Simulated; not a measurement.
# BiOs: one candidate structure, part 2 of 2

Where does BiOs go from the start given, CuAu (L1_0) type (P4/mmm, No. 123)?

DFT PBE, scalar-relativistic, plane waves, PAW. The steps go on from the part before.

## (4) A loose first relaxation

Input file input.yaml:

```yaml
crystal:
  lattice:
    - [3.4152491589, 0.0, 0.0]
    - [0.0, 3.4152491589, 0.0]
    - [0.0, 0.0, 3.4152491589]
  atoms:
    - { symbol: Bi, position: [0.5, 0.5, 0.5] }
    - { symbol: Os, position: [0.0, 0.0, 0.0] }
basis:
  ecutwfc: 420
kpoints:
  mp_grid: { grid: [6, 6, 6] }
hamiltonian:
  xc: pbe
scf:
  occupations: { method: gaussian, width: 0.1 }
  lower_state_search: "off"
output:
  forces: true
  stress: true
  eigenvalues: true
relax:
  adjacent_minimum: "off"
  f_tol: 0.04
  max_steps: 70
  cell: { stress_tol: 0.4 }
```

The run is started by

```sh
$ dft run input.yaml --threads 1 --pin off --max-ram 2560MiB --backend cpu --events-out ev --progress --plain --runs-dir out
```

What it wrote, cut to the lines that bear on the results:

```text
Warning: RAYON_NUM_THREADS=1 ignored (pool sized by the plan → 1); use --threads N
[...]
Pseudopotentials: kind: paw
Pseudopotential: Bi, paw, valence charge 15, recommended cutoff 420 eV (normal), Bi.paw
Pseudopotential: Os, paw, valence charge 16, recommended cutoff 420 eV (normal), Os.paw
Functional definition: PBE
[...]
Crystal: 2 atoms, lattice volume = 39.835 Å³
Basis set: ecut = 420 eV, 751 PW (Γ), exchange–correlation on 48×48×48 points (8 copies of the dense FFT grid, shifted against one another)
Bands: 20, of which v1, the nominal top of the filled ones, is band 16 counted from 1 (15 counted from 0)
Symmetry: 48 space group operations
Space group: Pm-3m (ITA 221), of the structure as read, at distance tolerance 3.4e-5 Å
k-points: 20 of 216
[...]
SCF iter   1: F=—  HF=-23778.908110 eV  |F-HF|=—  |Δ(HF+E_count)|=         —  Δρ=9.59e-3  dr2=3.12e-2  ethr=1.77e-3  ⟨swp⟩=4.5  Hψ=1626  notcnv=0
[...]
  atom   1  Bi     0.00000000     0.00000000     0.00000000
  atom   2  Os    -0.00000000    -0.00000000     0.00000000
[...]
--- Stress (GPa, compression-positive) ---
        0.277675       0.000000       0.000000
        0.000000       0.277675       0.000000
        0.000000       0.000000       0.277675
  P = ⅓ Tr σ = 0.2777 GPa (2.777 kbar)
--- Band table (eV; the first three rows and the last of 20) ---
  k-point 0: bands = ["-67.0237", "-26.4821", "-26.4821", "-26.4821", "-4.4577", "-4.4577", "-4.2527", "-4.2527", "-4.2527", "4.5102", "15.3719", "15.3719", "17.9506", "17.9506", "17.9506", "19.4478", "19.4478", "19.4478", "20.8275", "28.3552"]
[...]
--- Relaxed structure (1 steps of the walk, 1 accepted, 1 SCFs on fresh bases) ---
  F+E_penalty+E_count = -23778.90202427 eV   max|allowed force component| = 4.339e-29 eV/Å   (the final SCF, on the basis selected at the relaxed cell)
  cell:  # Å, volume = 39.8352 Å³
    - [3.4152491589, 0.0, 0.0]
    - [0.0, 3.4152491589, 0.0]
    - [0.0, 0.0, 3.4152491589]
  atoms:
    - { symbol: Bi, position: [0.5, 0.5, 0.5] }
    - { symbol: Os, position: [0.0, 0.0, 0.0] }
```

Wall time 2.5 s (1 thread of Arm Neoverse V1, shared host); peak memory 0.3 GiB.

Relaxation path:

| step | energy from step 1 (eV/cell) | largest force component (eV/Å) | pressure (GPa) | volume (Å³) |
| --- | --- | --- | --- | --- |
| 1 | 0.0000 | 0.0000 | 0.28 | 39.84 |
| 2 | 0.0000 | 0.0000 | 0.28 | 39.84 |

Step 1 is the start. Step 2 repeats the geometry before it on a plane-wave basis chosen anew for that cell, so its energy need not be comparable with the rows above.

|  | before | after | change |
| --- | --- | --- | --- |
| a (Å) | 3.415 | 3.415 | 0.0 % |
| b (Å) | 3.415 | 3.415 | 0.0 % |
| c (Å) | 3.415 | 3.415 | 0.0 % |
| volume (Å³/atom) | 19.92 | 19.92 | 0.0 % |
| shortest distance (Å) | 2.958 | 2.958 | 0.0 % |
| space group (0.01 Å) | Pm-3m | Pm-3m | same |

Forces and stress were held to the start's 48 operations: a distortion of lower symmetry was not tested.

## (5) Full relaxation

input.yaml, as its differences from that of step 4:

```diff
@@ -11,3 +11,3 @@
 kpoints:
-  mp_grid: { grid: [6, 6, 6] }
+  mp_grid: { grid: [16, 16, 16] }
 hamiltonian:
@@ -16,3 +16,2 @@
   occupations: { method: gaussian, width: 0.1 }
-  lower_state_search: "off"
 output:
@@ -23,4 +22,4 @@
   adjacent_minimum: "off"
-  f_tol: 0.04
-  max_steps: 70
-  cell: { stress_tol: 0.4 }
+  f_tol: 0.01
+  max_steps: 80
+  cell: { stress_tol: 0.05 }
```

The run is started by

```sh
$ dft run input.yaml --threads 1 --pin off --max-ram 2560MiB --backend cpu --events-out ev --progress --plain --runs-dir out
```

What it wrote:

```text
Warning: RAYON_NUM_THREADS=1 ignored (pool sized by the plan → 1); use --threads N
[... 9 set-up lines as earlier in the session ...]
Crystal: 2 atoms, lattice volume = 39.835 Å³
Basis set: ecut = 420 eV, 751 PW (Γ), exchange–correlation on 48×48×48 points (8 copies of the dense FFT grid, shifted against one another)
Bands: 20, of which v1, the nominal top of the filled ones, is band 16 counted from 1 (15 counted from 0)
[... 2 set-up lines as earlier in the session ...]
k-points: 165 of 4096
[... 8 set-up lines as earlier in the session ...]
SCF iter   1: F=—  HF=-23778.879645 eV  |F-HF|=—  |Δ(HF+E_count)|=         —  Δρ=9.10e-3  dr2=2.97e-2  ethr=1.77e-3  ⟨swp⟩=4.5  Hψ=13221  notcnv=0
preconditioner: auto → Kerker (q_TF=auto, 2.617 Å⁻¹)  [metal: Δε(μ)=0.015 eV  Ē_g=16.337 eV  σ=0.100 eV  W_gap=0.08  n_scr=18 (ndim 8)  ℏωp=28.2 eV  f_vac=0.000  D(μ)=2.47/eV (n_scr^D=26)]
SCF iter   2: F=—  HF=-23778.875557 eV  |F-HF|=—  |Δ(HF+E_count)|=   4.09e-3  Δρ=4.21e-3  dr2=3.71e-3  ethr=9.59e-5  ⟨swp⟩=1.0  Hψ=4632  notcnv=0
SCF iter   3: F=—  HF=-23778.874981 eV  |F-HF|=—  |Δ(HF+E_count)|=   5.76e-4  Δρ=1.38e-3  dr2=5.79e-4  ethr=1.20e-5  ⟨swp⟩=1.0  Hψ=3312  notcnv=0
SCF iter   4: F=—  HF=-23778.874845 eV  |F-HF|=—  |Δ(HF+E_count)|=   1.36e-4  Δρ=2.43e-4  dr2=1.63e-5  ethr=1.87e-6  ⟨swp⟩=2.2  Hψ=4177  notcnv=0
SCF iter   5: F=—  HF=-23778.874786 eV  |F-HF|=—  |Δ(HF+E_count)|=   5.91e-5  Δρ=3.08e-5  dr2=2.03e-7  ethr=5.25e-8  ⟨swp⟩=2.3  Hψ=4744  notcnv=0
SCF iter   6: F=-23778.874786 eV  HF=-23778.874786 eV  |F-HF|=2.56e-9  |Δ(HF+E_count)|=   9.57e-8  Δρ=4.86e-6  dr2=3.81e-9  ethr=3.23e-10  ⟨swp⟩=6.2  Hψ=15067  notcnv=0
SCF 1 converged in 6 iterations: F = -23778.874786 eV  dr2 = 3.81e-9
relax step   1: F+E_penalty+E_count = -23778.87478650 eV  Δ(F+E_penalty+E_count) = +0.000e0 eV  max|allowed force component| = 1.018e-28 eV/Å  Δτ_max = 0.0000 Å  P = -0.492 GPa  Ω = 39.835 Å³  (6 SCF iters, dr2 threshold 1.00e-7 eV, accepted)
Crystal: 2 atoms, lattice volume = 39.410 Å³
[... 2 set-up lines as earlier in the session ...]
iter 1 solved again at ethr=3.99e-7 eV; its pass at ethr=3.10e-3 eV (dr2=1.24e-4 eV) is discarded
SCF iter   1: F=—  HF=-23778.874253 eV  |F-HF|=—  |Δ(HF+E_count)|=         —  Δρ=4.62e-4  dr2=1.60e-4  ethr=3.99e-7  ⟨swp⟩=3.0  Hψ=19637  notcnv=0
preconditioner: auto → Kerker (q_TF=auto, 2.621 Å⁻¹)  [metal: Δε(μ)=0.008 eV  Ē_g=16.333 eV  σ=0.100 eV  W_gap=0.05  n_scr=18 (ndim 8)  ℏωp=28.4 eV  f_vac=0.000  D(μ)=2.41/eV (n_scr^D=26)]
SCF iter   2: F=—  HF=-23778.874187 eV  |F-HF|=—  |Δ(HF+E_count)|=   6.56e-5  Δρ=2.42e-4  dr2=3.16e-5  ethr=3.99e-7  ⟨swp⟩=1.1  Hψ=3317  notcnv=0
SCF iter   3: F=—  HF=-23778.874179 eV  |F-HF|=—  |Δ(HF+E_count)|=   8.56e-6  Δρ=9.28e-5  dr2=5.96e-6  ethr=1.02e-7  ⟨swp⟩=1.0  Hψ=3302  notcnv=0
SCF iter   4: F=-23778.874177 eV  HF=-23778.874177 eV  |F-HF|=7.63e-8  |Δ(HF+E_count)|=   1.60e-6  Δρ=2.07e-5  dr2=1.44e-7  ethr=6.45e-10  ⟨swp⟩=4.5  Hψ=15246  notcnv=0
SCF 2 converged in 4 iterations: F = -23778.874177 eV  dr2 = 1.44e-7
relax step   2: F+E_penalty+E_count = -23778.87417722 eV  Δ(F+E_penalty+E_count) = +6.093e-4 eV  max|allowed force component| = 2.630e-30 eV/Å  Δτ_max = 0.0000 Å  P = +1.088 GPa  Ω = 39.410 Å³  energy of the carried Pulay correction = +1.592e-4 eV  (4 SCF iters, dr2 threshold 2.00e-7 eV, rejected (line search))
Crystal: 2 atoms, lattice volume = 39.702 Å³
iter 1 solved again at ethr=2.01e-7 eV; its pass at ethr=3.10e-3 eV (dr2=6.24e-5 eV) is discarded
SCF iter   1: F=—  HF=-23778.875118 eV  |F-HF|=—  |Δ(HF+E_count)|=         —  Δρ=3.30e-4  dr2=8.11e-5  ethr=2.01e-7  ⟨swp⟩=3.0  Hψ=18170  notcnv=0
preconditioner: auto → Kerker (q_TF=auto, 2.618 Å⁻¹)  [metal: Δε(μ)=0.021 eV  Ē_g=16.292 eV  σ=0.100 eV  W_gap=0.12  n_scr=18 (ndim 8)  ℏωp=28.3 eV  f_vac=0.000  D(μ)=2.46/eV (n_scr^D=26)]
SCF iter   2: F=—  HF=-23778.875065 eV  |F-HF|=—  |Δ(HF+E_count)|=   5.31e-5  Δρ=1.66e-4  dr2=1.49e-5  ethr=2.01e-7  ⟨swp⟩=1.1  Hψ=3321  notcnv=0
SCF iter   3: F=—  HF=-23778.875061 eV  |F-HF|=—  |Δ(HF+E_count)|=   3.34e-6  Δρ=6.42e-5  dr2=2.69e-6  ethr=4.82e-8  ⟨swp⟩=1.0  Hψ=3305  notcnv=0
SCF iter   4: F=—  HF=-23778.875045 eV  |F-HF|=—  |Δ(HF+E_count)|=   1.66e-5  Δρ=1.30e-5  dr2=5.13e-8  ethr=8.68e-9  ⟨swp⟩=2.2  Hψ=4237  notcnv=0
SCF iter   5: F=—  HF=-23778.875045 eV  |F-HF|=—  |Δ(HF+E_count)|=   4.75e-9  Δρ=1.86e-6  dr2=1.15e-9  ethr=1.65e-10  ⟨swp⟩=2.0  Hψ=4147  notcnv=0
SCF iter   6: F=—  HF=-23778.875045 eV  |F-HF|=—  |Δ(HF+E_count)|=  2.91e-11  Δρ=3.41e-7  dr2=6.17e-11  ethr=3.70e-12  ⟨swp⟩=2.2  Hψ=4692  notcnv=0
SCF iter   7: F=-23778.875045 eV  HF=-23778.875045 eV  |F-HF|=3.64e-12  |Δ(HF+E_count)|=    0.00e0  Δρ=4.39e-8  dr2=4.22e-13  ethr=1.00e-12  ⟨swp⟩=6.0  Hψ=14764  notcnv=0
SCF 3 converged in 7 iterations: F = -23778.875045 eV  dr2 = 4.22e-13
relax step   3: F+E_penalty+E_count = -23778.87504460 eV  Δ(F+E_penalty+E_count) = -2.581e-4 eV  max|allowed force component| = 6.311e-30 eV/Å  Δτ_max = 0.0000 Å  P = -0.008 GPa  Ω = 39.702 Å³  energy of the carried Pulay correction = +4.972e-5 eV  (7 SCF iters, accepted)
[... 1 set-up line as earlier in the session ...]
iter 1 solved again at ethr=4.82e-9 eV; its pass at ethr=3.10e-3 eV (dr2=1.49e-6 eV) is discarded
SCF iter   1: F=—  HF=-23778.875030 eV  |F-HF|=—  |Δ(HF+E_count)|=         —  Δρ=7.21e-6  dr2=3.54e-9  ethr=4.82e-9  ⟨swp⟩=5.0  Hψ=25518  notcnv=0
preconditioner: auto → Kerker (q_TF=auto, 2.618 Å⁻¹)  [metal: Δε(μ)=0.018 eV  Ē_g=16.289 eV  σ=0.100 eV  W_gap=0.10  n_scr=18 (ndim 8)  ℏωp=28.3 eV  f_vac=0.000  D(μ)=2.46/eV (n_scr^D=26)]
SCF iter   2: F=—  HF=-23778.874989 eV  |F-HF|=—  |Δ(HF+E_count)|=   4.11e-5  Δρ=3.96e-6  dr2=9.54e-10  ethr=1.14e-11  ⟨swp⟩=2.1  Hψ=5923  notcnv=0
SCF iter   3: F=-23778.874989 eV  HF=-23778.874989 eV  |F-HF|=7.28e-12  |Δ(HF+E_count)|=  5.09e-10  Δρ=3.73e-7  dr2=1.59e-11  ethr=1.00e-12  ⟨swp⟩=7.6  Hψ=20664  notcnv=0
SCF 4 converged in 3 iterations: F = -23778.874989 eV  dr2 = 1.59e-11
relax step   4: F+E_penalty+E_count = -23778.87498859 eV  Δ(F+E_penalty+E_count) = +5.601e-5 eV  max|allowed force component| = 1.683e-29 eV/Å  Δτ_max = 0.0000 Å  P = -0.007 GPa  Ω = 39.702 Å³  stress off target by 6.68e-3 GPa  SCF on the basis re-selected at this cell (its energy is not comparable with the rows above)  (3 SCF iters)
basis re-selected at this cell: Δ(F+E_penalty+E_count) = +5.601e-5 eV, ΔP = +0.001 GPa vs the last step (what re-selecting the basis moved, of the pressure what is left beyond the Pulay correction that the steps carried, after the strain that the cell walked since its last selection, with what the two solves' SCF thresholds leave and, on support functions, any second-order correction that the steps lacked; it is no measure of the basis error at this ecutwfc). This SCF's stress stands 6.68e-3 GPa from its target on what of the cell is left free (relax.cell.stress_tol is 5.00e-2 GPa) and its largest allowed force component is 1.68e-29 eV/Å (relax.f_tol is 1.00e-2 eV/Å): within both
SCF converged after 3 iterations
Free energy (F): -23778.874989 eV
Harris-Foulkes:  -23778.874989 eV  (|F-HF|=7.28e-12)
Internal energy: -23778.862671 eV  (E = F + TS)
E sigma→0 (E₀):  -23778.868830 eV
Entropy (-TS):   -0.012318 eV (-6.159 meV/atom)
Fermi energy:    18.702072 eV
--- Per-component energies (eV) ---
  E_band       = -146.770545
  E_kinetic    = 869.986040
  E_local      = -2192.483884  (includes V_loc(G=0)·N_el)
  E_nonlocal   = 559.886388
  E_hartree    = 771.145426
  E_xc         = -417.618640
  E_vxc        = -427.939379  (∫ρ·V_xc dr)
  E_paw        = -19677.107320  (= ΣΔE_a)
  E_vpaw       = -498.510188  (= ΣTr[D̂ρ^β])
  E_aug_tail   = -0.000511  (compensation charges beyond the density's cutoff)
  E_ewald      = -3692.670171
  E_smearing   = -0.012318  (= −TS)
  E_closure    = 0.000000  (closes the sum)
  Σ components = -23778.874989   (vs F -23778.874989, Δ=0.00e0)
--- Forces (eV/Å), atoms counted from 1 ---
  atom   1  Bi     0.00000000     0.00000000     0.00000000
  atom   2  Os     0.00000000     0.00000000     0.00000000
  max |Σ_I F_I| component: 3.37e-29 eV/Å
--- Stress (GPa, compression-positive) ---
       -0.006681       0.000000       0.000000
        0.000000      -0.006681      -0.000000
        0.000000      -0.000000      -0.006681
  P = ⅓ Tr σ = -0.0067 GPa (-0.067 kbar)
--- Band table (eV; the first three rows and the last of 165) ---
  k-point 0: bands = ["-66.9567", "-26.4145", "-26.4145", "-26.4145", "-4.4220", "-4.4220", "-4.2146", "-4.2146", "-4.2146", "4.5486", "15.4350", "15.4350", "18.0224", "18.0224", "18.0224", "19.5177", "19.5177", "19.5177", "20.9315", "28.4480"]
  k-point 1: bands = ["-66.9566", "-26.4164", "-26.4143", "-26.4143", "-4.4214", "-4.4147", "-4.2164", "-4.2164", "-4.2142", "4.6020", "15.3921", "15.4422", "17.8067", "17.8067", "18.0197", "18.8612", "19.7969", "19.7969", "21.6168", "28.2787"]
  k-point 2: bands = ["-66.9565", "-26.4217", "-26.4140", "-26.4140", "-4.4198", "-4.3939", "-4.2218", "-4.2218", "-4.2130", "4.7605", "15.1666", "15.4630", "17.3898", "17.3898", "18.0121", "18.0344", "20.4050", "20.4050", "22.5985", "27.8669"]
  k-point 164: bands = ["-66.9534", "-26.4540", "-26.4540", "-26.4540", "-4.3256", "-4.3256", "-4.3256", "-4.1123", "-4.1123", "9.8208", "13.0027", "13.0027", "13.0027", "19.0716", "19.0716", "20.9523", "20.9523", "20.9523", "21.4157", "22.9104"]
--- Relaxed structure (3 steps of the walk, 2 accepted, 1 SCFs on fresh bases) ---
  F+E_penalty+E_count = -23778.87498859 eV   max|allowed force component| = 1.683e-29 eV/Å   (the final SCF, on the basis selected at the relaxed cell)
  cell:  # Å, volume = 39.7019 Å³
    - [3.411436335193821, -3.209883240645393e-35, -6.419766481290786e-35]
    - [3.209883240645393e-35, 3.411436335193821, 0.0]
    - [6.419766481290786e-35, 0.0, 3.411436335193821]
  atoms:
    - { symbol: Bi, position: [0.5, 0.5, 0.5] }
    - { symbol: Os, position: [2.5644147746019687e-47, 3.3390817377629795e-49, 0.0] }
```

It took 28 s on 1 thread of Arm Neoverse V1, shared host; peak memory 0.41 GiB.

The steps of the relaxation:

| step | energy from step 1 (eV/cell) | largest force component (eV/Å) | pressure (GPa) | volume (Å³) |
| --- | --- | --- | --- | --- |
| 1 | 0.0000 | 0.0000 | -0.49 | 39.84 |
| 2 | 0.0006 | 0.0000 | 1.09 | 39.41 |
| 3 | -0.0003 | 0.0000 | -0.01 | 39.70 |
| 4 | -0.0002 | 0.0000 | -0.01 | 39.70 |

Step 1 is the start. Step 4 repeats the geometry before it on a plane-wave basis chosen anew for that cell, so its energy need not be comparable with the rows above. Step 2 was tried and not accepted.

|  | before | after | change |
| --- | --- | --- | --- |
| a (Å) | 3.415 | 3.411 | -0.1 % |
| b (Å) | 3.415 | 3.411 | -0.1 % |
| c (Å) | 3.415 | 3.411 | -0.1 % |
| volume (Å³/atom) | 19.92 | 19.85 | -0.3 % |
| shortest distance (Å) | 2.958 | 2.954 | -0.1 % |
| space group (0.01 Å) | Pm-3m | Pm-3m | same |

Forces and stress were held to the start's 48 operations: a distortion of lower symmetry was not tested.

## (6) Changed: ecutrho_ratio 8

Input file input.yaml:

```yaml
crystal:
  lattice:
    - [3.4114363352, 0.0, 0.0]
    - [0.0, 3.4114363352, 0.0]
    - [0.0, 0.0, 3.4114363352]
  atoms:
    - { symbol: Bi, position: [0.5, 0.5, 0.5] }
    - { symbol: Os, position: [0.0, 0.0, 0.0] }
basis:
  ecutwfc: 420
  ecutrho_ratio: 8
kpoints:
  mp_grid: { grid: [16, 16, 16] }
hamiltonian:
  xc: pbe
scf:
  occupations: { method: gaussian, width: 0.1 }
output:
  forces: true
  eigenvalues: true
  stress: true
```

The run is started by

```sh
$ dft run input.yaml --threads 1 --pin off --max-ram 2560MiB --backend cpu --events-out ev --progress --plain --runs-dir out
```

What it wrote, cut to the lines that bear on the results:

```text
Warning: RAYON_NUM_THREADS=1 ignored (pool sized by the plan → 1); use --threads N
[...]
[... 4 set-up lines as earlier in the session ...]
[...]
Crystal: 2 atoms, lattice volume = 39.702 Å³
Basis set: ecut = 420 eV, 751 PW (Γ), exchange–correlation on 72×72×72 points (8 copies of the dense FFT grid, shifted against one another)
Bands: 20, of which v1, the nominal top of the filled ones, is band 16 counted from 1 (15 counted from 0)
[... 2 set-up lines as earlier in the session ...]
k-points: 165 of 4096
[...]
SCF iter   1: F=—  HF=-23778.880092 eV  |F-HF|=—  |Δ(HF+E_count)|=         —  Δρ=9.26e-3  dr2=3.11e-2  ethr=1.77e-3  ⟨swp⟩=4.5  Hψ=13217  notcnv=0
[...]
SCF iter   6: F=-23778.874968 eV  HF=-23778.874968 eV  |F-HF|=2.63e-9  |Δ(HF+E_count)|=   9.48e-8  Δρ=4.93e-6  dr2=3.88e-9  ethr=3.23e-10  ⟨swp⟩=6.2  Hψ=15002  notcnv=0
[...]
SCF converged after 6 iterations
Free energy (F): -23778.874968 eV
[...]
E sigma→0 (E₀):  -23778.868809 eV
Entropy (-TS):   -0.012318 eV (-6.159 meV/atom)
Fermi energy:    18.702053 eV
[...]
--- Forces (eV/Å), atoms counted from 1 ---
  atom   1  Bi     0.00000000     0.00000000     0.00000000
  atom   2  Os     0.00000000     0.00000000    -0.00000000
[...]
--- Stress (GPa, compression-positive) ---
       -0.006670       0.000000       0.000000
        0.000000      -0.006670       0.000000
        0.000000       0.000000      -0.006670
  P = ⅓ Tr σ = -0.0067 GPa (-0.067 kbar)
--- Band table (eV; the first three rows and the last of 165) ---
  k-point 0: bands = ["-66.9567", "-26.4145", "-26.4145", "-26.4145", "-4.4220", "-4.4220", "-4.2146", "-4.2146", "-4.2146", "4.5486", "15.4350", "15.4350", "18.0224", "18.0224", "18.0224", "19.5177", "19.5177", "19.5177", "20.9315", "28.4480"]
[...]
```

It took 6 s on 1 thread of Arm Neoverse V1, shared host; peak memory 0.42 GiB.

```tsv
run	ending	energy change	pressure (GPa)	gap (eV)	force (eV/Å)	cycles	time
step 5	converged	0	0.0	0.00	0.00	-	28 s
variant	converged	0.0 meV/atom	0.0	0.00	0.00	6	6 s
```

Changing the numerical grids hardly moves the energy: 0.0 meV/atom.

## (7) Results

What follows sums up all 2 parts. Changes of volume or cell count from the first structure of part 1.

Formation energies count from the elements, computed with the same settings in runs not shown here.

```
                          quantity                                                                      value
                              cell  a = 3.411 Å, b = 3.411 Å, c = 3.411 Å, α = 90.00°, β = 90.00°, γ = 90.00°
                       space group                                                            Pm-3m (No. 221)
                            volume                                                              19.85 Å³/atom
                   gap on the mesh                                                               none (metal)
formation energy from the elements                                                             +1.114 eV/atom
```

**Reading.** The structure ended in another space group than at the start: P4/mmm to Pm-3m. The formation energy of +1.11 eV/atom is positive, so the elements lie lower than this structure; another structure of the compound can lie lower. Spin-orbit coupling is left out for Bi, Os.
